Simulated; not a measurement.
# GaAs: how the settings move a single-point run

How sensitive is a single-point run of GaAs to its settings? A reference run comes first, then six runs with altered input. The cell is built on a prototype (CsCl type) and needn't be the phase found in nature.

Computed with an electronic-structure code (reference: DFT, PBE, plane waves, PAW, unless a step's input says otherwise).

12 further runs of the same task are left out: 7 for a known fault of the program, 5 that didn't finish.

**1. The structure to begin with**

Symmetry: Pm-3m, No. 221, cubic system. The conventional cell has a = 3.329 Å, b = 3.329 Å, c = 3.329 Å, α = 90.00°, β = 90.00°, γ = 90.00°. Around Ga (site symmetry m-3m) lie 8 As at 2.88 Å. As (site symmetry m-3m) has 8 Ga at 2.88 Å as nearest neighbours.

Structure file:

```cif
data_structure
_symmetry_space_group_name_H-M 'Pm-3m'
_symmetry_Int_Tables_number 221
_cell_length_a 3.3287
_cell_length_b 3.3287
_cell_length_c 3.3287
_cell_angle_alpha 90.000
_cell_angle_beta 90.000
_cell_angle_gamma 90.000
_cell_volume 36.88
loop_
_atom_site_label
_atom_site_type_symbol
_atom_site_symmetry_multiplicity
_atom_site_Wyckoff_symbol
_atom_site_fract_x
_atom_site_fract_y
_atom_site_fract_z
_atom_site_occupancy
Ga1 Ga 1 a 0.00000 0.00000 0.00000 1
As1 As 1 b 0.50000 0.50000 0.50000 1
```

**2. Reference**

File input.yaml:

```yaml
crystal:
  lattice:
    - [3.3286687147, 0.0, 0.0]
    - [0.0, 3.3286687147, 0.0]
    - [0.0, 0.0, 3.3286687147]
  atoms:
    - { symbol: Ga, position: [0.0, 0.0, 0.0] }
    - { symbol: As, position: [0.5, 0.5, 0.5] }
kpoints:
  mp_grid: { grid: [6, 6, 6] }
hamiltonian:
  xc: pbe
scf:
  occupations: { method: fermi_dirac, width: 0.02 }
  n_extra_bands: 4
output:
  forces: true
  stress: true
  eigenvalues: true
```

Started as:

```console
> dft run input.yaml --threads 4 --pin off --max-ram 3686MiB --backend cpu --events-out ev --progress --plain --runs-dir out
```

Log, cut to the lines that bear on the results:

```text
Warning: RAYON_NUM_THREADS=4 ignored (pool sized by the plan → 4); use --threads N
scf.n_extra_bands = 4 over 14 filled bands (N_el = 28.0): the run solves 18 bands
[...]
Pseudopotentials: kind: paw
Pseudopotential: Ga, paw, valence charge 13, recommended cutoff 420 eV (normal), Ga.paw
Pseudopotential: As, paw, valence charge 15, recommended cutoff 420 eV (normal), As.paw
Functional definition: PBE
[...]
Crystal: 2 atoms, lattice volume = 36.882 Å³
Basis set: ecut = 420 eV, 739 PW (Γ), exchange–correlation on 48×48×48 points (8 copies of the dense FFT grid, shifted against one another)
Bands: 18, of which v1, the nominal top of the filled ones, is band 14 counted from 1 (13 counted from 0)
Symmetry: 48 space group operations
Space group: Pm-3m (ITA 221), of the structure as read, at distance tolerance 3.3e-5 Å
k-points: 20 of 216
[...]
SCF iter   1: F=—  HF=-8638.771127 eV  |F-HF|=—  |Δ(HF+E_count)|=         —  Δρ=1.52e-3  dr2=1.26e-3  ethr=1.77e-3  ⟨swp⟩=6.0  Hψ=1635  notcnv=0
[...]
SCF iter   6: F=-8638.770689 eV  HF=-8638.770689 eV  |F-HF|=6.39e-9  |Δ(HF+E_count)|=   2.25e-8  Δρ=2.24e-6  dr2=8.28e-10  ethr=2.10e-10  ⟨swp⟩=4.5  Hψ=1289  notcnv=0
[...]
SCF converged after 6 iterations
Free energy (F): -8638.770689 eV
[...]
E sigma→0 (E₀):  -8638.769262 eV
Entropy (-TS):   -0.002855 eV (-1.428 meV/atom)
Fermi energy:    11.402724 eV
[...]
--- Forces (eV/Å), atoms counted from 1 ---
  atom   1  Ga     0.00000000    -0.00000000    -0.00000000
  atom   2  As     0.00000000     0.00000000    -0.00000000
[...]
--- Stress (GPa, compression-positive) ---
        2.322842      -0.000000       0.000000
        0.000000       2.322842       0.000000
        0.000000       0.000000       2.322842
  P = ⅓ Tr σ = 2.3228 GPa (23.228 kbar)
--- Band table (eV; the first three rows and the last of 20) ---
  k-point 0: bands = ["-24.4861", "-24.4861", "-24.4777", "-24.4777", "-24.4777", "-3.4551", "-3.4551", "-3.3497", "-3.3497", "-3.3497", "-2.2966", "9.3231", "10.7051", "10.7051", "10.7051", "16.1534", "16.1534", "21.3482"]
[...]
```

Wall time 0.98 s (4 threads of an x86-64 CPU, shared host); peak memory 0.34 GiB.

**3. Changed: mp_grid.grid [3, 3, 3]**

Changes to input.yaml since step 2:

```diff
@@ -9,3 +9,3 @@
 kpoints:
-  mp_grid: { grid: [6, 6, 6] }
+  mp_grid: { grid: [3, 3, 3] }
 hamiltonian:
```

Started as:

```console
> dft run input.yaml --threads 4 --pin off --max-ram 3686MiB --backend cpu --events-out ev --progress --plain --runs-dir out
```

Log, cut to the lines that bear on the results:

```text
Warning: RAYON_NUM_THREADS=4 ignored (pool sized by the plan → 4); use --threads N
scf.n_extra_bands = 4 over 14 filled bands (N_el = 28.0): the run solves 18 bands
[...]
[... 4 set-up lines as earlier in the session ...]
[...]
Crystal: 2 atoms, lattice volume = 36.882 Å³
Basis set: ecut = 420 eV, 739 PW (Γ), exchange–correlation on 48×48×48 points (8 copies of the dense FFT grid, shifted against one another)
Bands: 18, of which v1, the nominal top of the filled ones, is band 14 counted from 1 (13 counted from 0)
[... 2 set-up lines as earlier in the session ...]
k-points: 4 of 27
[...]
SCF iter   1: F=—  HF=-8638.436368 eV  |F-HF|=—  |Δ(HF+E_count)|=         —  Δρ=1.14e-2  dr2=5.36e-2  ethr=1.77e-3  ⟨swp⟩=6.2  Hψ=324  notcnv=0
[...]
SCF iter   6: F=-8638.418580 eV  HF=-8638.418580 eV  |F-HF|=8.38e-9  |Δ(HF+E_count)|=   4.52e-7  Δρ=1.91e-5  dr2=9.28e-8  ethr=3.57e-10  ⟨swp⟩=5.0  Hψ=343  notcnv=0
[...]
SCF converged after 6 iterations
Free energy (F): -8638.418580 eV
[...]
E sigma→0 (E₀):  -8638.413581 eV
Entropy (-TS):   -0.009997 eV (-4.999 meV/atom)
Fermi energy:    11.881068 eV
[...]
--- Forces (eV/Å), atoms counted from 1 ---
  atom   1  Ga    -0.00000000    -0.00000000     0.00000000
  atom   2  As     0.00000000     0.00000000     0.00000000
[...]
--- Stress (GPa, compression-positive) ---
        6.865631       0.000000       0.000000
        0.000000       6.865631       0.000000
        0.000000       0.000000       6.865631
  P = ⅓ Tr σ = 6.8656 GPa (68.656 kbar)
--- Band table (eV) ---
  k-point 0: bands = ["-24.7683", "-24.7683", "-24.7598", "-24.7598", "-24.7598", "-3.0464", "-3.0464", "-2.9377", "-2.9377", "-2.9377", "-2.3671", "9.3827", "10.6432", "10.6432", "10.6432", "16.1504", "16.1504", "21.4004"]
[...]
```

It took 0.65 s on 4 threads of an x86-64 CPU, shared host; peak memory 0.32 GiB.

Changing the k-point mesh moves the energy by +176.1 meV/atom, and the pressure goes from 2.3 to 6.9 GPa. The energy is not variational in the mesh, so the sign tells nothing.

**4. Changed: dr2_threshold 1.0e-12**

Changes to input.yaml since step 2:

```diff
@@ -15,2 +15,4 @@
   n_extra_bands: 4
+  convergence: { dr2_threshold: 1.0e-12 }
+  max_iter: 86
 output:
```

Started as:

```console
> dft run input.yaml --threads 4 --pin off --max-ram 3686MiB --backend cpu --events-out ev --progress --plain --runs-dir out
```

Log, cut to the lines that bear on the results:

```text
Warning: RAYON_NUM_THREADS=4 ignored (pool sized by the plan → 4); use --threads N
scf.n_extra_bands = 4 over 14 filled bands (N_el = 28.0): the run solves 18 bands
[...]
[... 4 set-up lines as earlier in the session ...]
[...]
Crystal: 2 atoms, lattice volume = 36.882 Å³
Basis set: ecut = 420 eV, 739 PW (Γ), exchange–correlation on 48×48×48 points (8 copies of the dense FFT grid, shifted against one another)
Bands: 18, of which v1, the nominal top of the filled ones, is band 14 counted from 1 (13 counted from 0)
[... 2 set-up lines as earlier in the session ...]
k-points: 20 of 216
[...]
SCF iter   1: F=—  HF=-8638.771127 eV  |F-HF|=—  |Δ(HF+E_count)|=         —  Δρ=1.52e-3  dr2=1.26e-3  ethr=1.77e-3  ⟨swp⟩=6.0  Hψ=1635  notcnv=0
[...]
SCF iter   9: F=-8638.770689 eV  HF=-8638.770689 eV  |F-HF|=0.00e0  |Δ(HF+E_count)|=  7.28e-12  Δρ=4.31e-8  dr2=2.99e-13  ethr=1.00e-12  ⟨swp⟩=4.5  Hψ=1525  notcnv=0
[...]
SCF converged after 9 iterations
Free energy (F): -8638.770689 eV
[...]
E sigma→0 (E₀):  -8638.769262 eV
Entropy (-TS):   -0.002855 eV (-1.428 meV/atom)
Fermi energy:    11.402735 eV
[...]
--- Forces (eV/Å), atoms counted from 1 ---
  atom   1  Ga     0.00000000    -0.00000000     0.00000000
  atom   2  As     0.00000000    -0.00000000     0.00000000
[...]
--- Stress (GPa, compression-positive) ---
        2.322834       0.000000       0.000000
       -0.000000       2.322834       0.000000
        0.000000       0.000000       2.322834
  P = ⅓ Tr σ = 2.3228 GPa (23.228 kbar)
--- Band table (eV; the first three rows and the last of 20) ---
  k-point 0: bands = ["-24.4861", "-24.4861", "-24.4777", "-24.4777", "-24.4777", "-3.4549", "-3.4549", "-3.3496", "-3.3496", "-3.3496", "-2.2966", "9.3231", "10.7051", "10.7051", "10.7051", "16.1534", "16.1534", "21.3483"]
[...]
```

Run time: 1.1 s. Hardware: 4 threads of an x86-64 CPU, shared host; peak memory 0.34 GiB.

The changed convergence setting doesn't alter the result here (within 0.5 meV/atom). Cost: 9 SCF cycles against 6.

**5. The same system, input altered**

Changes to input.yaml since step 2:

```diff
@@ -15,2 +15,4 @@
   n_extra_bands: 4
+  mixing: { beta: 1.0 }
+  max_iter: 53
 output:
```

Started as:

```console
> dft run input.yaml --threads 4 --pin off --max-ram 3686MiB --backend cpu --events-out ev --progress --plain --runs-dir out
```

Log, cut to the lines that bear on the results:

```text
Warning: RAYON_NUM_THREADS=4 ignored (pool sized by the plan → 4); use --threads N
scf.n_extra_bands = 4 over 14 filled bands (N_el = 28.0): the run solves 18 bands
[...]
[... 4 set-up lines as earlier in the session ...]
[...]
Crystal: 2 atoms, lattice volume = 36.882 Å³
Basis set: ecut = 420 eV, 739 PW (Γ), exchange–correlation on 48×48×48 points (8 copies of the dense FFT grid, shifted against one another)
Bands: 18, of which v1, the nominal top of the filled ones, is band 14 counted from 1 (13 counted from 0)
[... 2 set-up lines as earlier in the session ...]
k-points: 20 of 216
[...]
SCF iter   1: F=—  HF=-8638.771127 eV  |F-HF|=—  |Δ(HF+E_count)|=         —  Δρ=1.52e-3  dr2=1.26e-3  ethr=1.77e-3  ⟨swp⟩=6.0  Hψ=1635  notcnv=0
[...]
SCF iter   6: F=-8638.770689 eV  HF=-8638.770689 eV  |F-HF|=2.31e-8  |Δ(HF+E_count)|=   1.25e-7  Δρ=4.72e-6  dr2=6.91e-9  ethr=2.05e-10  ⟨swp⟩=5.0  Hψ=1478  notcnv=0
[...]
SCF converged after 6 iterations
Free energy (F): -8638.770689 eV
[...]
E sigma→0 (E₀):  -8638.769262 eV
Entropy (-TS):   -0.002855 eV (-1.428 meV/atom)
Fermi energy:    11.402746 eV
[...]
--- Forces (eV/Å), atoms counted from 1 ---
  atom   1  Ga    -0.00000000     0.00000000     0.00000000
  atom   2  As     0.00000000     0.00000000     0.00000000
[...]
--- Stress (GPa, compression-positive) ---
        2.322906      -0.000000       0.000000
        0.000000       2.322906       0.000000
        0.000000       0.000000       2.322906
  P = ⅓ Tr σ = 2.3229 GPa (23.229 kbar)
--- Band table (eV; the first three rows and the last of 20) ---
  k-point 0: bands = ["-24.4860", "-24.4860", "-24.4776", "-24.4776", "-24.4776", "-3.4552", "-3.4552", "-3.3499", "-3.3499", "-3.3499", "-2.2966", "9.3231", "10.7051", "10.7051", "10.7051", "16.1534", "16.1534", "21.3482"]
[...]
```

Run time: 1.1 s. Hardware: 4 threads of an x86-64 CPU, shared host; peak memory 0.33 GiB.

**6. Checking the result**

This run ends as converged. That alone doesn't make the input a sound one.

In the input, scf.mixing.beta is 1.0. What could go wrong: mixing too aggressive. Here it converged all the same; such a setting changes the road, not the converged state.

The way back: delete scf.mixing.beta (the default then holds).

Energy and cycle count are those of the reference, so the change (mixing) left the result and the number of cycles as they were.

**7. Changed: n_extra_bands 24**

Changes to input.yaml since step 2:

```diff
@@ -14,3 +14,3 @@
   occupations: { method: fermi_dirac, width: 0.02 }
-  n_extra_bands: 4
+  n_extra_bands: 24
 output:
```

Started as:

```console
> dft run input.yaml --threads 4 --pin off --max-ram 3686MiB --backend cpu --events-out ev --progress --plain --runs-dir out
```

Log, cut to the lines that bear on the results:

```text
Warning: RAYON_NUM_THREADS=4 ignored (pool sized by the plan → 4); use --threads N
scf.n_extra_bands = 24 over 14 filled bands (N_el = 28.0): the run solves 38 bands
[...]
[... 4 set-up lines as earlier in the session ...]
[...]
Crystal: 2 atoms, lattice volume = 36.882 Å³
Basis set: ecut = 420 eV, 739 PW (Γ), exchange–correlation on 48×48×48 points (8 copies of the dense FFT grid, shifted against one another)
Bands: 38, of which v1, the nominal top of the filled ones, is band 14 counted from 1 (13 counted from 0)
[... 2 set-up lines as earlier in the session ...]
k-points: 20 of 216
[...]
SCF iter   1: F=—  HF=-8638.771042 eV  |F-HF|=—  |Δ(HF+E_count)|=         —  Δρ=1.55e-3  dr2=1.27e-3  ethr=1.77e-3  ⟨swp⟩=5.7  Hψ=3365  notcnv=0  defer=111
[...]
SCF iter   6: F=-8638.770689 eV  HF=-8638.770689 eV  |F-HF|=1.99e-9  |Δ(HF+E_count)|=   5.57e-8  Δρ=2.69e-6  dr2=1.95e-9  ethr=3.47e-10  ⟨swp⟩=8.5  Hψ=3586  notcnv=0
[...]
SCF converged after 6 iterations
Free energy (F): -8638.770689 eV
[...]
E sigma→0 (E₀):  -8638.769262 eV
Entropy (-TS):   -0.002855 eV (-1.428 meV/atom)
Fermi energy:    11.402727 eV
[...]
--- Forces (eV/Å), atoms counted from 1 ---
  atom   1  Ga    -0.00000000     0.00000000     0.00000000
  atom   2  As     0.00000000    -0.00000000     0.00000000
[...]
--- Stress (GPa, compression-positive) ---
        2.322839      -0.000000       0.000000
       -0.000000       2.322839       0.000000
        0.000000       0.000000       2.322839
  P = ⅓ Tr σ = 2.3228 GPa (23.228 kbar)
--- Band table (eV; the first three rows and the last of 20) ---
[...]
```

Run time: 1.1 s. Hardware: 4 threads of an x86-64 CPU, shared host; peak memory 0.35 GiB.

Energy and cycle count are those of the reference, so the change (band count) left the result and the number of cycles as they were.

**8. Changing settings: mixing.ndim 2**

Changes to input.yaml since step 2:

```diff
@@ -15,2 +15,4 @@
   n_extra_bands: 4
+  mixing: { ndim: 2 }
+  max_iter: 95
 output:
```

Started as:

```console
> dft run input.yaml --threads 4 --pin off --max-ram 3686MiB --backend cpu --events-out ev --progress --plain --runs-dir out
```

Log, cut to the lines that bear on the results:

```text
Warning: RAYON_NUM_THREADS=4 ignored (pool sized by the plan → 4); use --threads N
scf.n_extra_bands = 4 over 14 filled bands (N_el = 28.0): the run solves 18 bands
[...]
[... 4 set-up lines as earlier in the session ...]
[...]
Crystal: 2 atoms, lattice volume = 36.882 Å³
Basis set: ecut = 420 eV, 739 PW (Γ), exchange–correlation on 48×48×48 points (8 copies of the dense FFT grid, shifted against one another)
Bands: 18, of which v1, the nominal top of the filled ones, is band 14 counted from 1 (13 counted from 0)
[... 2 set-up lines as earlier in the session ...]
k-points: 20 of 216
[...]
SCF iter   1: F=—  HF=-8638.771127 eV  |F-HF|=—  |Δ(HF+E_count)|=         —  Δρ=1.52e-3  dr2=1.26e-3  ethr=1.77e-3  ⟨swp⟩=6.0  Hψ=1635  notcnv=0
[...]
SCF iter   8: F=-8638.770689 eV  HF=-8638.770689 eV  |F-HF|=9.97e-9  |Δ(HF+E_count)|=   1.27e-7  Δρ=9.55e-6  dr2=2.65e-8  ethr=3.25e-10  ⟨swp⟩=4.5  Hψ=1444  notcnv=0
[...]
SCF converged after 8 iterations
Free energy (F): -8638.770689 eV
[...]
E sigma→0 (E₀):  -8638.769261 eV
Entropy (-TS):   -0.002856 eV (-1.428 meV/atom)
Fermi energy:    11.402698 eV
[...]
--- Forces (eV/Å), atoms counted from 1 ---
  atom   1  Ga     0.00000000    -0.00000000    -0.00000000
  atom   2  As     0.00000000    -0.00000000    -0.00000000
[...]
--- Stress (GPa, compression-positive) ---
        2.322826       0.000000       0.000000
        0.000000       2.322826       0.000000
        0.000000       0.000000       2.322826
  P = ⅓ Tr σ = 2.3228 GPa (23.228 kbar)
--- Band table (eV; the first three rows and the last of 20) ---
  k-point 0: bands = ["-24.4862", "-24.4862", "-24.4778", "-24.4778", "-24.4778", "-3.4549", "-3.4549", "-3.3495", "-3.3495", "-3.3495", "-2.2967", "9.3231", "10.7050", "10.7050", "10.7050", "16.1534", "16.1534", "21.3482"]
[...]
```

Wall time 1.1 s (4 threads of an x86-64 CPU, shared host); peak memory 0.34 GiB.

The changed mixing doesn't alter the result here (within 0.5 meV/atom). Cost: 8 SCF cycles against 6.

**9. Variant: preconditioner kerker**

Changes to input.yaml since step 2:

```diff
@@ -15,2 +15,3 @@
   n_extra_bands: 4
+  mixing: { preconditioner: kerker }
 output:
```

Started as:

```console
> dft run input.yaml --threads 4 --pin off --max-ram 3686MiB --backend cpu --events-out ev --progress --plain --runs-dir out
```

Log, cut to the lines that bear on the results:

```text
Warning: RAYON_NUM_THREADS=4 ignored (pool sized by the plan → 4); use --threads N
scf.n_extra_bands = 4 over 14 filled bands (N_el = 28.0): the run solves 18 bands
[...]
[... 4 set-up lines as earlier in the session ...]
[...]
Crystal: 2 atoms, lattice volume = 36.882 Å³
Basis set: ecut = 420 eV, 739 PW (Γ), exchange–correlation on 48×48×48 points (8 copies of the dense FFT grid, shifted against one another)
Bands: 18, of which v1, the nominal top of the filled ones, is band 14 counted from 1 (13 counted from 0)
[... 2 set-up lines as earlier in the session ...]
k-points: 20 of 216
[...]
SCF iter   1: F=—  HF=-8638.771127 eV  |F-HF|=—  |Δ(HF+E_count)|=         —  Δρ=1.52e-3  dr2=1.26e-3  ethr=1.77e-3  ⟨swp⟩=6.0  Hψ=1635  notcnv=0
[...]
SCF iter   7: F=-8638.770689 eV  HF=-8638.770689 eV  |F-HF|=2.59e-8  |Δ(HF+E_count)|=   1.62e-8  Δρ=8.29e-6  dr2=1.44e-8  ethr=1.32e-10  ⟨swp⟩=4.2  Hψ=1330  notcnv=0
[...]
SCF converged after 7 iterations
Free energy (F): -8638.770689 eV
[...]
E sigma→0 (E₀):  -8638.769262 eV
Entropy (-TS):   -0.002855 eV (-1.428 meV/atom)
Fermi energy:    11.402723 eV
[...]
--- Forces (eV/Å), atoms counted from 1 ---
  atom   1  Ga    -0.00000000     0.00000000     0.00000000
  atom   2  As     0.00000000    -0.00000000    -0.00000000
[...]
--- Stress (GPa, compression-positive) ---
        2.322900       0.000000       0.000000
        0.000000       2.322900       0.000000
        0.000000       0.000000       2.322900
  P = ⅓ Tr σ = 2.3229 GPa (23.229 kbar)
--- Band table (eV; the first three rows and the last of 20) ---
  k-point 0: bands = ["-24.4860", "-24.4860", "-24.4776", "-24.4776", "-24.4776", "-3.4553", "-3.4553", "-3.3500", "-3.3500", "-3.3500", "-2.2966", "9.3231", "10.7051", "10.7051", "10.7051", "16.1534", "16.1534", "21.3482"]
[...]
```

It took 1 s on 4 threads of an x86-64 CPU, shared host; peak memory 0.34 GiB.

The changed mixing doesn't alter the result here (within 0.5 meV/atom). Cost: 7 SCF cycles against 6.

**10. All runs together**

| run | ending | energy change | pressure (GPa) | gap (eV) | force (eV/Å) | cycles | time |
| --- | --- | --- | --- | --- | --- | --- | --- |
| reference | converged | 0 | 2.3 | 0.00 | 0.00 | 6 | 0.98 s |
| 1: mp_grid.grid [3, 3, 3] | converged | +176.1 meV/atom | 6.9 | 0.00 | 0.00 | 6 | 0.65 s |
| 2: dr2_threshold 1.0e-12 | converged | 0.0 meV/atom | 2.3 | 0.00 | 0.00 | 9 | 1.1 s |
| 3: mixing.beta 1.0 | converged | 0.0 meV/atom | 2.3 | 0.00 | 0.00 | 6 | 1.1 s |
| 4: n_extra_bands 24 | converged | 0.0 meV/atom | 2.3 | 0.00 | 0.00 | 6 | 1.1 s |
| 5: mixing.ndim 2 | converged | 0.0 meV/atom | 2.3 | 0.00 | 0.00 | 8 | 1.1 s |
| 6: preconditioner kerker | converged | 0.0 meV/atom | 2.3 | 0.00 | 0.00 | 7 | 1 s |

Residual by cycle in the longest SCF loop of each run; runs are numbered as in the table. The quantity is the density residual dr2, in eV.

```
cycle  reference    run 1    run 2    run 3    run 4    run 5    run 6
    1    0.00126   0.0536  0.00126  0.00126  0.00127  0.00126  0.00126
    2     4.8e-5  0.00514   4.8e-5  0.00132   5.8e-5   2.9e-4   4.9e-4
    3     1.1e-5   7.1e-4   1.1e-5   1.3e-5   1.2e-5   2.8e-5   7.0e-5
    4     2.2e-6   6.8e-5   2.2e-6   2.2e-6   2.6e-6   1.4e-5   6.8e-6
    5     5.9e-8   4.7e-7   5.9e-8   5.7e-8   9.7e-8   3.7e-6   3.9e-7
    6    8.3e-10   9.3e-8  8.3e-10   6.9e-9   2.0e-9   6.6e-7   3.7e-8
    7          -        -  2.5e-10        -        -   9.1e-8   1.4e-8
    8          -        -  1.5e-11        -        -   2.6e-8        -
    9          -        -  3.0e-13        -        -        -        -
```

What this shows: Of the converged runs whose energies compare with the reference's, «mp_grid.grid [3, 3, 3]» moves the energy most (+176.1 meV/atom). 
